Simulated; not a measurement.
# LiTi: a trial structure relaxed, part 3 of 3

Where does this trial cell of LiTi go when cell and atoms are let free?

DFT PBE, scalar-relativistic, plane waves, PAW. The steps go on from the part before.

## (6) Relaxation on the finer mesh

The end of the coarse run is made exact in the group found at a tolerance of 0.06 Å and reduced to its primitive cell.

input.yaml reads:

```yaml
crystal:
  lattice:
    - [4.5294313583, 0.0, 0.0]
    - [-2.2647156792, 3.922602621, 0.0]
    - [0.0, 0.0, 3.4877978737]
  atoms:
    - { symbol: Li, position: [0.0, 0.0, 0.0] }
    - { symbol: Li, position: [0.0, 0.0, 0.5] }
    - { symbol: Ti, position: [0.3333333333, 0.6666666667, 0.25] }
    - { symbol: Ti, position: [0.6666666667, 0.3333333333, 0.75] }
basis:
  ecutwfc: 420
kpoints:
  mp_grid: { grid: [12, 12, 14] }
hamiltonian:
  xc: pbe
scf:
  occupations: { method: gaussian, width: 0.1 }
output:
  forces: true
  stress: true
  eigenvalues: true
  write_density: true
  write_potential: true
  elf: true
  volumetric_format: npy
relax:
  adjacent_minimum: "off"
  f_tol: 0.01
  max_steps: 80
  cell: { stress_tol: 0.05 }
```

Run with:

```console
dft run input.yaml --threads 1 --pin off --max-ram 2048MiB --backend cpu --events-out ev --progress --plain --runs-dir out
```

The program printed:

```text
Warning: RAYON_NUM_THREADS=1 ignored (pool sized by the plan → 1); use --threads N
Engine: dft, aarch64-unknown-linux-gnu
Pseudopotentials: kind: paw
Pseudopotential: Li, paw, valence charge 3, recommended cutoff 420 eV (normal), Li.paw
Pseudopotential: Ti, paw, valence charge 12, recommended cutoff 420 eV (normal), Ti.paw
Functional definition: PBE
  parameter kappa = 0.804
  parameter beta = 0.06672455060314922
  exchange = pbe_x(kappa = kappa, mu = beta*pi^2/3)
  correlation = pbe_c(beta = beta)
Crystal: 4 atoms, lattice volume = 61.968 Å³
Basis set: ecut = 420 eV, 1217 PW (Γ), exchange–correlation on 64×64×48 points (8 copies of the dense FFT grid, shifted against one another)
Bands: 19, of which v1, the nominal top of the filled ones, is band 15 counted from 1 (14 counted from 0)
Symmetry: 24 space group operations
Space group: P63/mmc (ITA 194), of the structure as read, at distance tolerance 4.0e-5 Å
k-points: 152 of 2016
Non-local potential: Li, projectors of the file, l = 0: 3, l = 1: 2, l = 2: 1
Non-local potential: Ti, projectors of the file, l = 0: 3, l = 1: 2, l = 2: 3, l = 3: 1
PAW form: soft (Blöchl's): semilocal exchange-correlation on the pseudo side does not see the compensation charge
PAW one-centre angular grid: Li, 110 points (default); XC on 64 Gauss nodes
PAW one-centre angular grid: Ti, 590 points (default); XC on 64 Gauss nodes
Initial density: superposition of atomic densities (neutral atoms: chi_scale 0, normalization atom), corrected by the library's trained network
Initial wavefunctions: pseudopotential atomic-orbital guess
Functional: x = pbe(κ = 0.804, μ = 0.2195149727645171), c = pbe(β = 0.06672455060314922)
SCF iter   1: F=—  HF=-5405.774854 eV  |F-HF|=—  |Δ(HF+E_count)|=         —  Δρ=6.02e-3  dr2=2.69e-2  ethr=1.77e-3  ⟨swp⟩=4.2  Hψ=11302  notcnv=0
preconditioner: auto → Kerker (q_TF=auto, 2.418 Å⁻¹)  [metal: Δε(μ)=0.010 eV  Ē_g=2.224 eV  σ=0.100 eV  W_gap=0.05  n_scr=20 (ndim 8)  ℏωp=14.9 eV  f_vac=0.000  D(μ)=3.22/eV (n_scr^D=26)]
SCF iter   2: F=—  HF=-5405.769056 eV  |F-HF|=—  |Δ(HF+E_count)|=   5.80e-3  Δρ=2.81e-3  dr2=7.50e-3  ethr=8.95e-5  ⟨swp⟩=2.2  Hψ=4874  notcnv=0  defer=11
SCF iter   3: F=—  HF=-5405.767341 eV  |F-HF|=—  |Δ(HF+E_count)|=   1.72e-3  Δρ=1.16e-3  dr2=1.49e-3  ethr=2.50e-5  ⟨swp⟩=2.0  Hψ=3301  notcnv=0  defer=11
SCF iter   4: F=—  HF=-5405.766966 eV  |F-HF|=—  |Δ(HF+E_count)|=   3.75e-4  Δρ=1.70e-4  dr2=2.77e-5  ethr=4.97e-6  ⟨swp⟩=2.0  Hψ=3647  notcnv=0  defer=11
SCF iter   5: F=—  HF=-5405.766945 eV  |F-HF|=—  |Δ(HF+E_count)|=   2.10e-5  Δρ=4.17e-5  dr2=8.36e-7  ethr=9.25e-8  ⟨swp⟩=2.0  Hψ=3925  notcnv=0  defer=11
SCF iter   6: F=-5405.766945 eV  HF=-5405.766945 eV  |F-HF|=1.05e-8  |Δ(HF+E_count)|=   3.17e-7  Δρ=1.06e-5  dr2=6.39e-8  ethr=3.33e-10  ⟨swp⟩=7.8  Hψ=17241  notcnv=0
SCF 1 converged in 6 iterations: F = -5405.766945 eV  dr2 = 6.39e-8
relax step   1: F+E_penalty+E_count = -5405.76694523 eV  Δ(F+E_penalty+E_count) = +0.000e0 eV  max|allowed force component| = 2.128e-16 eV/Å  Δτ_max = 0.0000 Å  P = +0.013 GPa  Ω = 61.968 Å³  (6 SCF iters, dr2 threshold 1.00e-7 eV, accepted)
Crystal: 4 atoms, lattice volume = 61.747 Å³
Initial density: handed on by an earlier stage of this run
Initial wavefunctions: those handed on with the density
iter 1 solved again at ethr=1.50e-7 eV; its pass at ethr=3.10e-3 eV (dr2=4.50e-5 eV) is discarded
SCF iter   1: F=—  HF=-5405.767320 eV  |F-HF|=—  |Δ(HF+E_count)|=         —  Δρ=2.40e-4  dr2=6.22e-5  ethr=1.50e-7  ⟨swp⟩=2.1  Hψ=16958  notcnv=0
preconditioner: auto → Kerker (q_TF=auto, 2.419 Å⁻¹)  [metal: Δε(μ)=0.012 eV  Ē_g=2.200 eV  σ=0.100 eV  W_gap=0.07  n_scr=20 (ndim 8)  ℏωp=14.9 eV  f_vac=0.000  D(μ)=3.37/eV (n_scr^D=26)]
SCF iter   2: F=—  HF=-5405.767294 eV  |F-HF|=—  |Δ(HF+E_count)|=   2.58e-5  Δρ=8.80e-5  dr2=7.99e-6  ethr=1.50e-7  ⟨swp⟩=2.0  Hψ=3540  notcnv=0
SCF iter   3: F=—  HF=-5405.767293 eV  |F-HF|=—  |Δ(HF+E_count)|=   1.12e-6  Δρ=3.09e-5  dr2=9.20e-7  ethr=2.66e-8  ⟨swp⟩=2.0  Hψ=3541  notcnv=0
iter 4 did not close the SCF: its close was put off for the readings that it lacked (scf_convergence_deferred on its scf_iter line)
SCF iter   4: F=-5405.767293 eV  HF=-5405.767293 eV  |F-HF|=2.27e-8  |Δ(HF+E_count)|=   8.54e-8  Δρ=6.92e-6  dr2=4.23e-8  ethr=3.07e-9  ⟨swp⟩=2.0  Hψ=3651  notcnv=0
iter 5 did not close the SCF: its close was put off for the readings that it lacked (scf_convergence_deferred on its scf_iter line)
SCF iter   5: F=-5405.767293 eV  HF=-5405.767293 eV  |F-HF|=3.00e-9  |Δ(HF+E_count)|=   1.33e-8  Δρ=2.24e-6  dr2=4.84e-9  ethr=1.41e-10  ⟨swp⟩=2.0  Hψ=3663  notcnv=0
SCF iter   6: F=-5405.767293 eV  HF=-5405.767293 eV  |F-HF|=3.18e-11  |Δ(HF+E_count)|=  7.09e-10  Δρ=5.03e-7  dr2=1.44e-10  ethr=1.61e-11  ⟨swp⟩=4.0  Hψ=13551  notcnv=0
SCF 2 converged in 6 iterations: F = -5405.767293 eV  dr2 = 1.44e-10
relax step   2: F+E_penalty+E_count = -5405.76729305 eV  Δ(F+E_penalty+E_count) = -3.478e-4 eV  max|allowed force component| = 6.939e-17 eV/Å  Δτ_max = 0.0000 Å  P = +0.280 GPa  Ω = 61.747 Å³  energy of the carried Pulay correction = +1.135e-5 eV  (6 SCF iters, dr2 threshold 4.00e-7 eV, accepted)
Crystal: 4 atoms, lattice volume = 62.015 Å³
iter 1 solved again at ethr=8.71e-7 eV; its pass at ethr=3.10e-3 eV (dr2=2.61e-4 eV) is discarded
SCF iter   1: F=—  HF=-5405.767755 eV  |F-HF|=—  |Δ(HF+E_count)|=         —  Δρ=5.52e-4  dr2=3.08e-4  ethr=8.71e-7  ⟨swp⟩=2.5  Hψ=16474  notcnv=0
preconditioner: auto → Kerker (q_TF=auto, 2.417 Å⁻¹)  [metal: Δε(μ)=0.008 eV  Ē_g=2.186 eV  σ=0.100 eV  W_gap=0.05  n_scr=20 (ndim 8)  ℏωp=14.9 eV  f_vac=0.000  D(μ)=3.46/eV (n_scr^D=26)]
SCF iter   2: F=—  HF=-5405.767698 eV  |F-HF|=—  |Δ(HF+E_count)|=   5.77e-5  Δρ=1.55e-4  dr2=2.58e-5  ethr=8.71e-7  ⟨swp⟩=2.0  Hψ=3524  notcnv=0
SCF iter   3: F=—  HF=-5405.767693 eV  |F-HF|=—  |Δ(HF+E_count)|=   4.61e-6  Δρ=5.56e-5  dr2=2.46e-6  ethr=8.62e-8  ⟨swp⟩=2.0  Hψ=3514  notcnv=0
iter 4 did not close the SCF: its close was put off for the readings that it lacked (scf_convergence_deferred on its scf_iter line)
SCF iter   4: F=-5405.767693 eV  HF=-5405.767693 eV  |F-HF|=1.76e-8  |Δ(HF+E_count)|=   4.38e-8  Δρ=1.46e-5  dr2=8.18e-8  ethr=8.18e-9  ⟨swp⟩=2.0  Hψ=3550  notcnv=0
iter 5 did not close the SCF: its close was put off for the readings that it lacked (scf_convergence_deferred on its scf_iter line)
SCF iter   5: F=-5405.767693 eV  HF=-5405.767693 eV  |F-HF|=3.64e-9  |Δ(HF+E_count)|=   1.19e-9  Δρ=2.79e-6  dr2=5.73e-9  ethr=2.73e-10  ⟨swp⟩=3.0  Hψ=5319  notcnv=0
SCF iter   6: F=-5405.767693 eV  HF=-5405.767693 eV  |F-HF|=1.27e-11  |Δ(HF+E_count)|=  1.49e-10  Δρ=3.46e-7  dr2=6.05e-11  ethr=1.91e-11  ⟨swp⟩=4.3  Hψ=13705  notcnv=0
SCF 3 converged in 6 iterations: F = -5405.767693 eV  dr2 = 6.05e-11
relax step   3: F+E_penalty+E_count = -5405.76769289 eV  Δ(F+E_penalty+E_count) = -3.998e-4 eV  max|allowed force component| = 9.252e-17 eV/Å  Δτ_max = 0.0000 Å  P = +0.054 GPa  Ω = 62.015 Å³  energy of the carried Pulay correction = -2.468e-6 eV  (6 SCF iters, dr2 threshold 4.00e-7 eV, accepted)
Crystal: 4 atoms, lattice volume = 62.085 Å³
iter 1 solved again at ethr=7.09e-8 eV; its pass at ethr=3.10e-3 eV (dr2=2.13e-5 eV) is discarded
SCF iter   1: F=—  HF=-5405.767715 eV  |F-HF|=—  |Δ(HF+E_count)|=         —  Δρ=1.56e-4  dr2=2.44e-5  ethr=7.09e-8  ⟨swp⟩=2.0  Hψ=16527  notcnv=0
preconditioner: auto → Kerker (q_TF=auto, 2.417 Å⁻¹)  [metal: Δε(μ)=0.004 eV  Ē_g=2.187 eV  σ=0.100 eV  W_gap=0.02  n_scr=20 (ndim 8)  ℏωp=14.9 eV  f_vac=0.000  D(μ)=3.47/eV (n_scr^D=26)]
SCF iter   2: F=—  HF=-5405.767713 eV  |F-HF|=—  |Δ(HF+E_count)|=   2.52e-6  Δρ=4.37e-5  dr2=1.96e-6  ethr=7.09e-8  ⟨swp⟩=2.0  Hψ=3535  notcnv=0
SCF iter   3: F=—  HF=-5405.767713 eV  |F-HF|=—  |Δ(HF+E_count)|=   3.36e-7  Δρ=1.59e-5  dr2=1.90e-7  ethr=6.55e-9  ⟨swp⟩=2.0  Hψ=3512  notcnv=0
iter 4 did not close the SCF: its close was put off for the readings that it lacked (scf_convergence_deferred on its scf_iter line)
SCF iter   4: F=-5405.767713 eV  HF=-5405.767713 eV  |F-HF|=9.45e-10  |Δ(HF+E_count)|=  3.57e-10  Δρ=3.98e-6  dr2=6.13e-9  ethr=6.32e-10  ⟨swp⟩=2.0  Hψ=3538  notcnv=0
iter 5 did not close the SCF: its close was put off for the readings that it lacked (scf_convergence_deferred on its scf_iter line)
SCF iter   5: F=-5405.767713 eV  HF=-5405.767713 eV  |F-HF|=2.12e-10  |Δ(HF+E_count)|=  4.28e-10  Δρ=7.39e-7  dr2=3.67e-10  ethr=2.04e-11  ⟨swp⟩=2.7  Hψ=4845  notcnv=0
SCF iter   6: F=-5405.767713 eV  HF=-5405.767713 eV  |F-HF|=1.82e-12  |Δ(HF+E_count)|=  9.09e-13  Δρ=8.81e-8  dr2=3.47e-12  ethr=1.22e-12  ⟨swp⟩=3.7  Hψ=12201  notcnv=0
SCF 4 converged in 6 iterations: F = -5405.767713 eV  dr2 = 3.47e-12
relax step   4: F+E_penalty+E_count = -5405.76771256 eV  Δ(F+E_penalty+E_count) = -1.966e-5 eV  max|allowed force component| = 5.551e-17 eV/Å  Δτ_max = 0.0000 Å  P = +0.001 GPa  Ω = 62.085 Å³  energy of the carried Pulay correction = -6.041e-6 eV  (6 SCF iters, accepted)
Initial wavefunctions: pseudopotential atomic-orbital guess (no wavefunctions were taken with the density)
iter 1 solved again at ethr=3.01e-9 eV; its pass at ethr=3.10e-3 eV (dr2=9.03e-7 eV) is discarded
SCF iter   1: F=—  HF=-5405.767707 eV  |F-HF|=—  |Δ(HF+E_count)|=         —  Δρ=6.17e-5  dr2=5.77e-8  ethr=3.01e-9  ⟨swp⟩=3.3  Hψ=20428  notcnv=0
preconditioner: auto → Kerker (q_TF=auto, 2.417 Å⁻¹)  [metal: Δε(μ)=0.004 eV  Ē_g=2.188 eV  σ=0.100 eV  W_gap=0.02  n_scr=20 (ndim 8)  ℏωp=14.9 eV  f_vac=0.000  D(μ)=3.46/eV (n_scr^D=26)]
SCF iter   2: F=—  HF=-5405.767716 eV  |F-HF|=—  |Δ(HF+E_count)|=   8.57e-6  Δρ=3.13e-5  dr2=1.42e-8  ethr=1.92e-10  ⟨swp⟩=2.0  Hψ=4875  notcnv=0
SCF iter   3: F=—  HF=-5405.767718 eV  |F-HF|=—  |Δ(HF+E_count)|=   1.89e-6  Δρ=5.43e-6  dr2=7.41e-10  ethr=4.73e-11  ⟨swp⟩=2.0  Hψ=3458  notcnv=0
iter 4 did not close the SCF: its close was put off for the readings that it lacked (scf_convergence_deferred on its scf_iter line)
SCF iter   4: F=-5405.767718 eV  HF=-5405.767718 eV  |F-HF|=7.91e-11  |Δ(HF+E_count)|=   5.72e-8  Δρ=2.52e-7  dr2=7.63e-12  ethr=2.47e-12  ⟨swp⟩=2.5  Hψ=4134  notcnv=0
iter 5 did not close the SCF: its close was put off for the readings that it lacked (scf_convergence_deferred on its scf_iter line)
SCF iter   5: F=-5405.767718 eV  HF=-5405.767718 eV  |F-HF|=9.09e-13  |Δ(HF+E_count)|=  8.09e-11  Δρ=6.12e-8  dr2=1.47e-12  ethr=1.00e-12  ⟨swp⟩=1.0  Hψ=2888  notcnv=0
iter 6 did not close the SCF: its close was put off for the readings that it lacked (scf_convergence_deferred on its scf_iter line)
SCF iter   6: F=-5405.767718 eV  HF=-5405.767718 eV  |F-HF|=2.73e-12  |Δ(HF+E_count)|=    0.00e0  Δρ=1.51e-8  dr2=2.55e-13  ethr=1.00e-12  ⟨swp⟩=1.0  Hψ=2888  notcnv=0
iter 7 did not close the SCF: its close was put off for the readings that it lacked (scf_convergence_deferred on its scf_iter line)
SCF iter   7: F=-5405.767718 eV  HF=-5405.767718 eV  |F-HF|=0.00e0  |Δ(HF+E_count)|=  2.73e-12  Δρ=7.80e-9  dr2=5.28e-14  ethr=1.00e-12  ⟨swp⟩=1.0  Hψ=2888  notcnv=0
SCF iter   8: F=-5405.767718 eV  HF=-5405.767718 eV  |F-HF|=1.82e-12  |Δ(HF+E_count)|=  1.82e-12  Δρ=2.46e-9  dr2=4.75e-15  ethr=1.00e-12  ⟨swp⟩=2.0  Hψ=8386  notcnv=0
SCF 5 converged in 8 iterations: F = -5405.767718 eV  dr2 = 4.75e-15
relax step   5: F+E_penalty+E_count = -5405.76771790 eV  Δ(F+E_penalty+E_count) = -5.344e-6 eV  max|allowed force component| = 5.551e-17 eV/Å  Δτ_max = 0.0000 Å  P = +0.000 GPa  Ω = 62.085 Å³  stress off target by 2.03e-3 GPa  SCF on the basis re-selected at this cell (its energy is not comparable with the rows above)  (8 SCF iters)
basis re-selected at this cell: Δ(F+E_penalty+E_count) = -5.344e-6 eV, ΔP = -0.000 GPa vs the last step (what re-selecting the basis moved, of the pressure what is left beyond the Pulay correction that the steps carried, after the strain that the cell walked since its last selection, with what the two solves' SCF thresholds leave and, on support functions, any second-order correction that the steps lacked; it is no measure of the basis error at this ecutwfc). This SCF's stress stands 2.03e-3 GPa from its target on what of the cell is left free (relax.cell.stress_tol is 5.00e-2 GPa) and its largest allowed force component is 5.55e-17 eV/Å (relax.f_tol is 1.00e-2 eV/Å): within both
SCF converged after 8 iterations
Free energy (F): -5405.767718 eV
Harris-Foulkes:  -5405.767718 eV  (|F-HF|=1.82e-12)
Internal energy: -5405.750401 eV  (E = F + TS)
E sigma→0 (E₀):  -5405.759060 eV
Entropy (-TS):   -0.017317 eV (-4.329 meV/atom)
Fermi energy:    8.239435 eV
--- Per-component energies (eV) ---
  E_band       = -576.751936
  E_kinetic    = 584.272843
  E_local      = -2197.843020  (includes V_loc(G=0)·N_el)
  E_nonlocal   = -49.026916
  E_hartree    = 859.871912
  E_xc         = -214.224717
  E_vxc        = -268.586884  (∫ρ·V_xc dr)
  E_paw        = -2136.440268  (= ΣΔE_a)
  E_vpaw       = -365.312053  (= ΣTr[D̂ρ^β])
  E_aug_tail   = 0.000268  (compensation charges beyond the density's cutoff)
  E_ewald      = -2252.360503
  E_smearing   = -0.017317  (= −TS)
  E_closure    = 0.000000  (closes the sum)
  Σ components = -5405.767718   (vs F -5405.767718, Δ=0.00e0)
--- Forces (eV/Å), atoms counted from 1 ---
  atom   1  Li     0.00000000    -0.00000000    -0.00000000
  atom   2  Li    -0.00000000    -0.00000000    -0.00000000
  atom   3  Ti    -0.00000000     0.00000000     0.00000000
  atom   4  Ti     0.00000000    -0.00000000     0.00000000
  max |Σ_I F_I| component: 3.16e-30 eV/Å
--- Stress (GPa, compression-positive) ---
       -0.000338       0.000000       0.000000
        0.000000      -0.000338      -0.000000
        0.000000      -0.000000       0.002029
  P = ⅓ Tr σ = 0.0005 GPa (0.005 kbar)
--- Band table (eV; the first three rows and the last of 152) ---
  k-point 0: bands = ["-48.7947", "-48.7500", "-38.2593", "-37.4289", "-25.0761", "-25.0761", "-25.0040", "-24.9467", "-24.9467", "-24.8911", "3.3078", "7.0730", "7.0730", "7.1466", "8.8875", "8.8875", "9.0887", "9.0887", "9.7074"]
  k-point 1: bands = ["-48.7940", "-48.7504", "-38.2492", "-37.4397", "-25.0743", "-25.0743", "-25.0050", "-24.9481", "-24.9481", "-24.8950", "3.3718", "7.0762", "7.0762", "7.1642", "8.7929", "8.7929", "9.1191", "9.1191", "9.7440"]
  k-point 2: bands = ["-48.7919", "-48.7516", "-38.2195", "-37.4715", "-25.0688", "-25.0688", "-25.0077", "-24.9522", "-24.9522", "-24.9061", "3.5612", "7.0861", "7.0861", "7.2009", "8.5636", "8.5636", "9.2108", "9.2108", "9.8508"]
  k-point 151: bands = ["-48.7688", "-48.7688", "-37.8517", "-37.8517", "-25.0881", "-25.0881", "-25.0084", "-25.0084", "-24.9177", "-24.9177", "6.9548", "6.9548", "7.4588", "7.4588", "8.0756", "8.0756", "8.9970", "8.9970", "9.8386"]
--- Relaxed structure (4 steps of the walk, 4 accepted, 1 SCFs on fresh bases) ---
  F+E_penalty+E_count = -5405.76771790 eV   max|allowed force component| = 5.551e-17 eV/Å   (the final SCF, on the basis selected at the relaxed cell)
  cell:  # Å, volume = 62.0848 Å³
    - [4.520331350210917, 2.8809481091838706e-11, 1.1756908212913864e-33]
    - [-2.2601656751304082, 3.914721782791461, -1.0651164035760448e-33]
    - [1.0114090178748091e-33, -4.2436742008733255e-34, 3.5084406142303113]
  atoms:
    - { symbol: Li, position: [-1.0045997921351576e-34, -1.4422616202192322e-34, -4.2479327456114196e-35] }
    - { symbol: Li, position: [-2.974417906131977e-35, -1.0228805815021157e-36, 0.5000000000000001] }
    - { symbol: Ti, position: [0.33333333333333337, 0.6666666666666669, 0.25000000000000006] }
    - { symbol: Ti, position: [0.6666666666666669, 0.3333333333333334, 0.7500000000000001] }
```

Wall time 59 s (1 thread of Arm Neoverse V1, shared host); peak memory 0.45 GiB.

The steps of the relaxation:

```
step  energy from step 1 (eV/cell)  largest force component (eV/Å)  pressure (GPa)  volume (Å³)
   1                        0.0000                          0.0000            0.01        61.97
   2                       -0.0003                          0.0000            0.28        61.75
   3                       -0.0007                          0.0000            0.05        62.02
   4                       -0.0008                          0.0000            0.00        62.08
   5                       -0.0008                          0.0000            0.00        62.08
```

Step 1 is the start. Step 5 repeats the geometry before it on a plane-wave basis chosen anew for that cell, so its energy need not be comparable with the rows above.

|  | before | after | change |
| --- | --- | --- | --- |
| a (Å) | 4.529 | 4.520 | -0.2 % |
| b (Å) | 4.529 | 4.520 | -0.2 % |
| c (Å) | 3.488 | 3.508 | +0.6 % |
| volume (Å³/atom) | 15.49 | 15.52 | +0.2 % |
| shortest distance (Å) | 1.744 | 1.754 | +0.6 % |
| space group (0.01 Å) | P6_3/mmc | P6_3/mmc | same |

Forces and stress were held to the start's 24 operations: a distortion of lower symmetry was not tested.

Density in a lattice plane of the grid's cell (edges 4.52 and 3.51 Å, at 1.000 of the third edge), which holds Li.

Values in e/Å³, 10 rows by 12 columns:
```
3.53 0.98 0.13 0.13 0.14 0.14 0.14 0.14 0.14 0.13 0.13 0.98
0.22 0.12 0.12 0.13 0.14 0.15 0.15 0.15 0.15 0.13 0.12 0.12
0.22 0.12 0.12 0.13 0.14 0.15 0.15 0.15 0.15 0.13 0.12 0.12
3.53 0.98 0.13 0.13 0.14 0.14 0.14 0.14 0.14 0.13 0.13 0.98
9.52 2.97 0.18 0.13 0.14 0.14 0.14 0.14 0.14 0.13 0.18 2.97
3.53 0.98 0.13 0.13 0.14 0.14 0.14 0.14 0.14 0.13 0.13 0.98
0.22 0.12 0.12 0.13 0.15 0.15 0.15 0.15 0.14 0.13 0.12 0.12
0.22 0.12 0.12 0.13 0.15 0.15 0.15 0.15 0.14 0.13 0.12 0.12
3.53 0.98 0.13 0.13 0.14 0.14 0.14 0.14 0.14 0.13 0.13 0.98
9.52 2.97 0.18 0.13 0.14 0.14 0.14 0.14 0.14 0.13 0.18 2.97
```
Columns run along the first of these edges and rows up along the second, over one cell in 12 and 10 even steps from the bottom left corner. Atoms in the plane (fractional): Li at (1.00, 1.00), Li at (1.00, 0.50).

ELF in the same plane.

Ten even steps from '0' (0.01) to '9' (0.99):
```
995102455432223455420159
641013554322222345531014
000024554322122345542000
000135554322122345553100
000024554322122345542000
641013554322222345531014
995102455432223455420159
997102455432223455420179
995102455432223455420159
641013554322222345531014
000024554322122345542000
000135554322122345553100
000024554322122345542000
641013554322222345531014
995102455432223455420159
997102455432223455420179
```
Columns run along the first of these edges and rows up along the second, over one cell in 24 and 16 even steps from the bottom left corner. Atoms in the plane (fractional): Li at (1.00, 1.00), Li at (1.00, 0.50).

Both are smooth fields of the valence electrons: close to the nuclei they are not physical.

Maxima of ELF outside the ion cores: 0.80 between the atoms, 1.6 Å from Li.

## (7) Results

This closing draws on all 3 parts. Changes of volume or cell count from the first structure of part 1.

| quantity | value |
| --- | --- |
| symmetry at the end (tolerance 0.05 Å) | space group P6_3/mmc (No. 194) |
| conventional cell | a = 4.520 Å, b = 4.520 Å, c = 3.508 Å, α = 90.00°, β = 90.00°, γ = 120.00° |
| volume | 15.52 Å³/atom |
| energy over the elements | +0.74 eV/atom |
| gap on the mesh | none (metal) |

The space group P6_3/mmc (No. 194) is kept, and the volume per atom grows by 39.8 % from the first guess. The formation energy is positive, so the separate elements lie lower. No finished test with a distortion of lower symmetry is shown, so the end may be a saddle point. Other magnetic orders were not searched.
